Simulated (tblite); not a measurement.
# C5H10AlFO: the cost of one run

Programs: tblite 0.8.0 and PySCF 2.14.0, with density-fitted response routines of our own. Each step states its level of theory. These are calculated values for one molecule in the gas phase, unless marked as measured. Atoms are numbered from 0 throughout.

**1. Starting geometry**

18 atoms, charge 0, multiplicity 1; geometry from: force field or distance geometry start.

Bonds of the start (Å): C0–O1 1.41, O1–Al2 1.86, Al2–C3 1.99, C3–C4 1.52, C4–C5 1.49, C5–C6 1.32, C6–F7 1.36, C0–H8 1.13, C0–H9 1.09, C0–H10 1.09, Al2–H11 1.61, C3–H12 1.14, C3–H13 1.11, C4–H14 1.11, C4–H15 1.12, C5–H16 1.10, C6–H17 1.09.

**2. Optimising the geometry with GFN2-xTB**

The job: settings as JSON, then the geometry in Å.

```
{"job": {"kind": "relax", "xc": "GFN2-xTB", "basis": "xTB"}, "charge": 0, "multiplicity": 1}
C      3.250400     0.863800    -0.655300
O      1.908400     1.246800    -0.836300
Al     0.852300     0.088700     0.162400
C     -0.263000    -1.296200    -0.723600
C     -1.685600    -1.121000    -0.228400
C     -2.121000     0.241700    -0.637500
C     -2.499900     1.188300     0.196900
F     -2.552500     1.055100     1.549700
H      3.250500    -0.257800    -0.785000
H      3.925800     1.302500    -1.388500
H      3.620300     1.060000     0.355300
H      1.438000    -0.269800     1.615900
H      0.048300    -2.331800    -0.377700
H     -0.190300    -1.275500    -1.830800
H     -1.722400    -1.196100     0.878000
H     -2.364100    -1.903300    -0.648200
H     -2.103500     0.457700    -1.711200
H     -2.800600     2.153200    -0.211900
```

The run is started by

```
> OMP_NUM_THREADS=1 python probes_run.py task.json out
```

The driver reads the jobs from task.json and runs them one after another.

**Question.** How long does this first job take on 1 thread of Arm Neoverse V1, shared host?

About 1.8 s.
